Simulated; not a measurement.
# CH7FSi2: the cost of one run

Method: PBE0-D4, def2-SVP first, then def2-TZVP; program: unnamed code, Gaussian basis.

114 further runs of the same task are left out: 114 set aside as unsound or not needed.

**1. The starting structure**

The guess: 11 atoms, charge 0, spin multiplicity 1.

Atoms are counted from 1 here; the program's logs count them from 0.

Bond lengths: Si1–H6 1.458 Å, Si1–H7 1.458 Å, Si1–C8 1.914 Å, Si2–H4 1.464 Å, Si2–H5 1.463 Å, C8–H9 1.086 Å, C8–H10 1.087 Å, C8–H11 1.087 Å. Angles: H6–Si1–H7 116.3°, H6–Si1–C8 106.8°, H7–Si1–C8 107.6°, H4–Si2–H5 104.8°, Si1–C8–H9 112.2°, Si1–C8–H10 112.6°, Si1–C8–H11 109.5°, H9–C8–H10 107.5°, H9–C8–H11 107.3°, H10–C8–H11 107.4°.

As a file:

```xyz
11

Si   -0.40930   -0.68480   -0.05710
Si    1.41490    0.81400   -1.12120
F     0.75810   -0.99750   -1.65670
H     2.83440    0.45790   -1.09910
H     1.21130    1.45390   -2.42090
H     0.10100   -1.96830    0.41000
H    -1.52370   -0.73510   -0.99520
C    -0.99790    0.27370    1.49180
H    -0.23240    0.32170    2.26100
H    -1.29740    1.29380    1.26410
H    -1.85900   -0.22930    1.92330
```

Distances that are to change: Si1–F3 2.00 Å, Si1–Si2 2.59 Å, Si2–F3 2.00 Å.

**2. Relaxing the guess with the reacting distances held**

Contents of hold/in.yaml:

```yaml
crystal:
  periodic: [false, false, false]
  atoms:
    - {symbol: Si, position_ang: [-0.409300, -0.684800, -0.057100]}
    - {symbol: Si, position_ang: [1.414900, 0.814000, -1.121200]}
    - {symbol: F, position_ang: [0.758100, -0.997500, -1.656700]}
    - {symbol: H, position_ang: [2.834400, 0.457900, -1.099100]}
    - {symbol: H, position_ang: [1.211300, 1.453900, -2.420900]}
    - {symbol: H, position_ang: [0.101000, -1.968300, 0.410000]}
    - {symbol: H, position_ang: [-1.523700, -0.735100, -0.995200]}
    - {symbol: C, position_ang: [-0.997900, 0.273700, 1.491800]}
    - {symbol: H, position_ang: [-0.232400, 0.321700, 2.261000]}
    - {symbol: H, position_ang: [-1.297400, 1.293800, 1.264100]}
    - {symbol: H, position_ang: [-1.859000, -0.229300, 1.923300]}
basis:
  gaussian: {orbitals: def2-SVP}
hamiltonian: {xc: pbe0, dispersion: d4}
relax: {f_tol: 0.04, max_steps: 150, escape_saddle: false, constraints: [{distance: [0, 2]}, {distance: [0, 1]}, {distance: [1, 2]}]}
```

On the command line:

```bash
$ dft run in.yaml --threads 4 --pin off --events-out ev --progress --plain --max-ram 9574MiB
```

**Question.** How long does this run take on 4 threads of Arm Neoverse V2, shared host?

About 4.9 s.
